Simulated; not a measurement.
# Co2C: a trial structure relaxed, part 4 of 4

Aim: relax Co2C from this start, AlB2 type (P6/mmm, No. 191), and see where it ends.

DFT PBE, scalar-relativistic, plane waves, PAW. Earlier steps stand in the parts before.

## (5) Variant: xc_grid 1

Contents of input.yaml:

```yaml
crystal:
  lattice:
    - [3.7567892973, 0.0, 0.0]
    - [-1.8783946486, 3.2534749681, 0.0]
    - [0.0, 0.0, 2.4503176214]
  atoms:
    - { symbol: Co, position: [0.3333333333, 0.6666666667, 0.5], spin: 1.85 }
    - { symbol: Co, position: [0.6666666667, 0.3333333333, 0.5], spin: 1.85 }
    - { symbol: C, position: [0.0, 0.0, 0.0] }
basis:
  ecutwfc: 420
  xc_grid: 1
kpoints:
  mp_grid: { grid: [12, 12, 18] }
hamiltonian:
  xc: pbe
scf:
  occupations: { method: gaussian, width: 0.1 }
output:
  forces: true
  eigenvalues: true
  stress: true
magnetization:
  spin_polarized: true
```

Run with:

```sh
$ dft run input.yaml --threads 1 --pin off --max-ram 2560MiB --backend cpu --events-out ev --progress --plain --runs-dir out
```

Log:

```text
Warning: RAYON_NUM_THREADS=1 ignored (pool sized by the plan → 1); use --threads N
Engine: dft, x86_64-unknown-linux-gnu
Pseudopotentials: kind: paw
Pseudopotential: Co, paw, valence charge 17, recommended cutoff 420 eV (normal), Co.paw
Pseudopotential: C, paw, valence charge 4, recommended cutoff 420 eV (normal), C.paw
Functional definition: PBE
  parameter kappa = 0.804
  parameter beta = 0.06672455060314922
  exchange = pbe_x(kappa = kappa, mu = beta*pi^2/3)
  correlation = pbe_c(beta = beta)
Crystal: 3 atoms, lattice volume = 29.949 Å³
Basis set: ecut = 420 eV, 597 PW (Γ)
Bands: 26, of which v1, the nominal top of the filled ones, is band 19 counted from 1 (18 counted from 0)
Symmetry: 24 space group operations
Space group: P6/mmm (ITA 191), of the structure as read, at distance tolerance 3.1e-5 Å
Magnetic group: BNS 191.233 (UNI 1463), of the structure as read, at distance tolerance 3.1e-5 Å
k-points: 190 of 2592
Non-local potential: Co, projectors of the file, l = 0: 3, l = 1: 2, l = 2: 3, l = 3: 1
Non-local potential: C, projectors of the file, l = 0: 2, l = 1: 2, l = 2: 1
PAW form: soft (Blöchl's): semilocal exchange-correlation on the pseudo side does not see the compensation charge
PAW one-centre angular grid: Co, 590 points (default); XC on 64 Gauss nodes
PAW one-centre angular grid: C, 110 points (default); XC on 64 Gauss nodes
Initial density: superposition of atomic densities (chi_scale 0.1, normalization cell, long waves kept (reshape's long-wave potential 0.00 eV rms))
Starting moments: Σ|m| = 3.7 μB on 2 of 3 sites
Initial wavefunctions: pseudopotential atomic-orbital guess
Functional: x = pbe(κ = 0.804, μ = 0.2195149727645171), c = pbe(β = 0.06672455060314922)
iter 1 solved again at ethr=1.44e-3 eV; its pass at ethr=3.10e-3 eV (dr2=5.46e-1 eV) is discarded
SCF iter   1: F=—  HF=-10494.988378 eV  |F-HF|=—  |Δ(HF+E_count)|=         —  Δρ=4.36e-2 (↑4.36e-2 ↓3.01e-2)  dr2=5.47e-1  dr2_m=2.63e-1  M=3.663 μB ∫|m|=3.702 μB  β_m=0.30  ethr=1.44e-3  ⟨swp⟩=1.0  Hψ=47604  notcnv=0
Mixer restart at iter 1: flushing history
preconditioner: auto → none  [metal: Δε(μ)=0.001 eV  Ē_g=7.956 eV  σ=0.100 eV  W_gap=0.01  n_scr=8 (ndim 8)  ℏωp=31.8 eV  f_vac=0.000  D(μ)=2.81/eV (n_scr^D=32)  sad-step TF]
SCF iter   2: F=—  HF=-10496.289498 eV  |F-HF|=—  |Δ(HF+E_count)|=    1.30e0  Δρ=3.24e-2 (↑3.24e-2 ↓2.07e-2)  dr2=5.21e-1  dr2_m=1.03e-1  M=3.613 μB ∫|m|=3.655 μB  β_m=0.65  ethr=1.44e-3  ⟨swp⟩=2.1  Hψ=12592  notcnv=0  defer=4
SCF iter   3: F=—  HF=-10498.541836 eV  |F-HF|=—  |Δ(HF+E_count)|=    2.25e0  Δρ=5.57e-2 (↑3.28e-2 ↓5.57e-2)  dr2=2.08e0  dr2_m=5.55e-2  M=3.787 μB ∫|m|=3.846 μB  β_m=0.44  ethr=1.37e-3  ⟨swp⟩=3.1  Hψ=23877  notcnv=0  defer=446  recentre
SCF iter   4: F=—  HF=-10498.135627 eV  |F-HF|=—  |Δ(HF+E_count)|=   4.06e-1  Δρ=8.95e-3 (↑4.15e-3 ↓8.95e-3)  dr2=5.56e-2  dr2_m=2.92e-3  M=3.552 μB ∫|m|=3.615 μB  β_m=0.52  ethr=1.37e-3  ⟨swp⟩=2.8  Hψ=18364  notcnv=0  defer=520
SCF iter   5: F=—  HF=-10498.184615 eV  |F-HF|=—  |Δ(HF+E_count)|=   4.90e-2  Δρ=3.02e-3 (↑8.56e-4 ↓3.02e-3)  dr2=3.55e-3  dr2_m=7.47e-4  M=3.561 μB ∫|m|=3.628 μB  β_m=0.56  ethr=1.46e-4  ⟨swp⟩=1.8  Hψ=13599  notcnv=0  defer=522
SCF iter   6: F=—  HF=-10498.194183 eV  |F-HF|=—  |Δ(HF+E_count)|=   9.57e-3  Δρ=2.32e-3 (↑5.90e-4 ↓2.32e-3)  dr2=1.79e-3  dr2_m=3.46e-4  M=3.559 μB ∫|m|=3.627 μB  β_m=0.73  ethr=9.35e-6  ⟨swp⟩=2.0  Hψ=11590  notcnv=0  defer=524
SCF iter   7: F=—  HF=-10498.197532 eV  |F-HF|=—  |Δ(HF+E_count)|=   3.35e-3  Δρ=9.79e-4 (↑2.94e-4 ↓9.79e-4)  dr2=2.68e-4  dr2_m=9.89e-5  M=3.556 μB ∫|m|=3.627 μB  β_m=0.84  ethr=4.71e-6  ⟨swp⟩=2.0  Hψ=13321  notcnv=0  defer=525
SCF iter   8: F=—  HF=-10498.197640 eV  |F-HF|=—  |Δ(HF+E_count)|=   1.08e-4  Δρ=5.17e-4 (↑2.63e-4 ↓5.17e-4)  dr2=1.41e-4  dr2_m=4.98e-6  M=3.558 μB ∫|m|=3.628 μB  β_m=0.92  ethr=7.05e-7  ⟨swp⟩=1.3  Hψ=11066  notcnv=0  defer=523
SCF iter   9: F=—  HF=-10498.197642 eV  |F-HF|=—  |Δ(HF+E_count)|=   1.33e-6  Δρ=7.56e-5 (↑2.62e-5 ↓7.56e-5)  dr2=2.48e-6  dr2_m=2.08e-7  M=3.559 μB ∫|m|=3.630 μB  β_m=0.90  ethr=3.70e-7  ⟨swp⟩=2.2  Hψ=12496  notcnv=0  defer=523
SCF iter  10: F=—  HF=-10498.197642 eV  |F-HF|=—  |Δ(HF+E_count)|=   8.80e-8  Δρ=2.86e-5 (↑9.82e-6 ↓2.86e-5)  dr2=2.88e-7  dr2_m=4.80e-8  M=3.560 μB ∫|m|=3.630 μB  β_m=0.95  ethr=6.51e-9  ⟨swp⟩=2.1  Hψ=15054  notcnv=0  defer=523
SCF iter  11: F=—  HF=-10498.197642 eV  |F-HF|=—  |Δ(HF+E_count)|=   1.78e-8  Δρ=7.64e-6 (↑3.31e-6 ↓7.64e-6)  dr2=1.23e-8  dr2_m=6.26e-9  M=3.560 μB ∫|m|=3.630 μB  β_m=0.98  ethr=7.59e-10  ⟨swp⟩=1.9  Hψ=11913  notcnv=0  defer=523
SCF iter  12: F=-10498.197642 eV  HF=-10498.197642 eV  |F-HF|=9.35e-10  |Δ(HF+E_count)|=   2.10e-9  Δρ=1.76e-6 (↑6.71e-7 ↓1.76e-6)  dr2=1.22e-9  dr2_m=2.62e-10  M=3.560 μB ∫|m|=3.630 μB  ethr=3.24e-11  ⟨swp⟩=6.3  Hψ=34882  notcnv=0
SCF 1 converged in 12 iterations: F = -10498.197642 eV  dr2 = 1.22e-9
SCF converged after 12 iterations
Magnetization: 3.5596 μB (20.7798 up, 17.2202 down)
Absolute magnetization: 3.6305 μB (∫|ρ↑−ρ↓|, with the PAW one-centre terms)
Spin contamination: 0.0528 ħ² per cell (⟨S²⟩ above its minimum at these occupations)
Per-site moments (μB) at R_I (Å): [(1.7085232147310268, 0.8947056162312524), (1.708523214731027, 0.8947056162312524), (0.0662353101662518, 1.0107560188275)]
Free energy (F): -10498.197642 eV
Harris-Foulkes:  -10498.197642 eV  (|F-HF|=9.35e-10)
Internal energy: -10498.183147 eV  (E = F + TS)
E sigma→0 (E₀):  -10498.190394 eV
Entropy (-TS):   -0.014495 eV (-4.832 meV/atom)
Fermi energy:    16.263787 eV
--- Per-component energies (eV) ---
  E_band       = -542.706020
  E_kinetic    = 985.401861
  E_local      = -6603.421748  (includes V_loc(G=0)·N_el)
  E_nonlocal   = 949.513358
  E_hartree    = 2793.627411
  E_xc         = -361.850645
  E_vxc        = -464.393410  (∫ρ·V_xc dr)
  E_paw        = -3136.771473  (= ΣΔE_a)
  E_vpaw       = -997.064284  (= ΣTr[D̂ρ^β])
  E_aug_tail   = 0.000125  (compensation charges beyond the density's cutoff)
  E_ewald      = -5124.682036
  E_smearing   = -0.014495  (= −TS)
  E_closure    = 0.000000  (closes the sum)
  Σ components = -10498.197642   (vs F -10498.197642, Δ=0.00e0)
--- Forces (eV/Å), atoms counted from 1 ---
  atom   1  Co     0.00000000    -0.00000000     0.00000000
  atom   2  Co     0.00000000     0.00000000    -0.00000000
  atom   3  C     -0.00000000     0.00000000     0.00000000
  max |Σ_I F_I| component: 3.16e-30 eV/Å
--- Stress (GPa, compression-positive) ---
        0.003285      -0.000000       0.000000
       -0.000000       0.003285      -0.000000
        0.000000      -0.000000       0.003315
  P = ⅓ Tr σ = 0.0033 GPa (0.033 kbar)
--- Band table (eV; the first three rows and the last of 380) ---
  k-point 0 ↑: bands = ["-80.0718", "-79.9213", "-43.5417", "-43.5417", "-43.1846", "-43.1075", "-43.1075", "-43.0885", "2.8911", "11.1557", "11.1557", "11.6669", "12.9797", "12.9797", "13.0798", "13.8276", "13.8276", "14.9812", "14.9812", "15.9887", "17.4301", "17.4301", "19.4519", "21.4894", "21.4894", "27.0422"]
  k-point 1 ↑: bands = ["-80.0710", "-79.9207", "-43.5411", "-43.5411", "-43.1909", "-43.1070", "-43.1070", "-43.0941", "2.9579", "11.1914", "11.1914", "11.7109", "12.9674", "12.9674", "13.1552", "13.7773", "13.7773", "14.9434", "14.9434", "16.0063", "17.4457", "17.4457", "19.2218", "21.6242", "21.6242", "27.0451"]
  k-point 2 ↑: bands = ["-80.0690", "-79.9189", "-43.5391", "-43.5391", "-43.2090", "-43.1103", "-43.1056", "-43.1056", "3.1573", "11.2963", "11.2963", "11.8265", "12.9203", "12.9203", "13.3760", "13.6527", "13.6527", "14.8360", "14.8360", "16.0518", "17.4882", "17.4882", "18.6220", "22.0122", "22.0122", "27.0527"]
  k-point 189 ↓: bands = ["-77.8966", "-77.8966", "-41.5761", "-41.2935", "-41.2935", "-41.2908", "-41.2908", "-41.0079", "7.3643", "10.7947", "11.9225", "11.9225", "14.2165", "14.2165", "14.7134", "14.8096", "16.5150", "16.8066", "16.8066", "17.7710", "17.8807", "17.8807", "21.3333", "21.3333", "23.7620", "23.7620"]
```

It took 20 s on 1 thread of Intel Xeon Platinum 8488C (Sapphire Rapids), shared host; peak memory 0.55 GiB.

| run | ending | energy change | pressure (GPa) | gap (eV) | abs. moment (μB) | force (eV/Å) | cycles | time |
| --- | --- | --- | --- | --- | --- | --- | --- | --- |
| step 4 | converged | 0 | 0.0 | 0.00 | 3.63 | 0.00 | - | 69 s |
| variant | converged | 0.0 meV/atom | 0.0 | 0.00 | 3.63 | 0.00 | 12 | 20 s |

Changing the numerical grids leaves the energy as it was (0.0 meV/atom).

## (6) Results

This closing draws on all 4 parts. Changes of volume or cell count from the first structure of part 1.

Formation energies count from the elements, computed with the same settings in runs not shown here.

```
                          quantity                                                                       value
                              cell  a = 3.757 Å, b = 3.757 Å, c = 2.450 Å, α = 90.00°, β = 90.00°, γ = 120.00°
                       space group                                                            P6/mmm (No. 191)
                            volume                                                                9.98 Å³/atom
                   gap on the mesh                                                                none (metal)
formation energy from the elements                                                              +1.686 eV/atom
                    largest moment                                                                     1.71 μB
```

**Reading.** The space group stayed P6/mmm, and from the first guess the volume went from 9.10 to 9.98 Å³/atom. The formation energy of +1.69 eV/atom is positive, so the elements lie lower than this structure; another structure of the compound can lie lower.
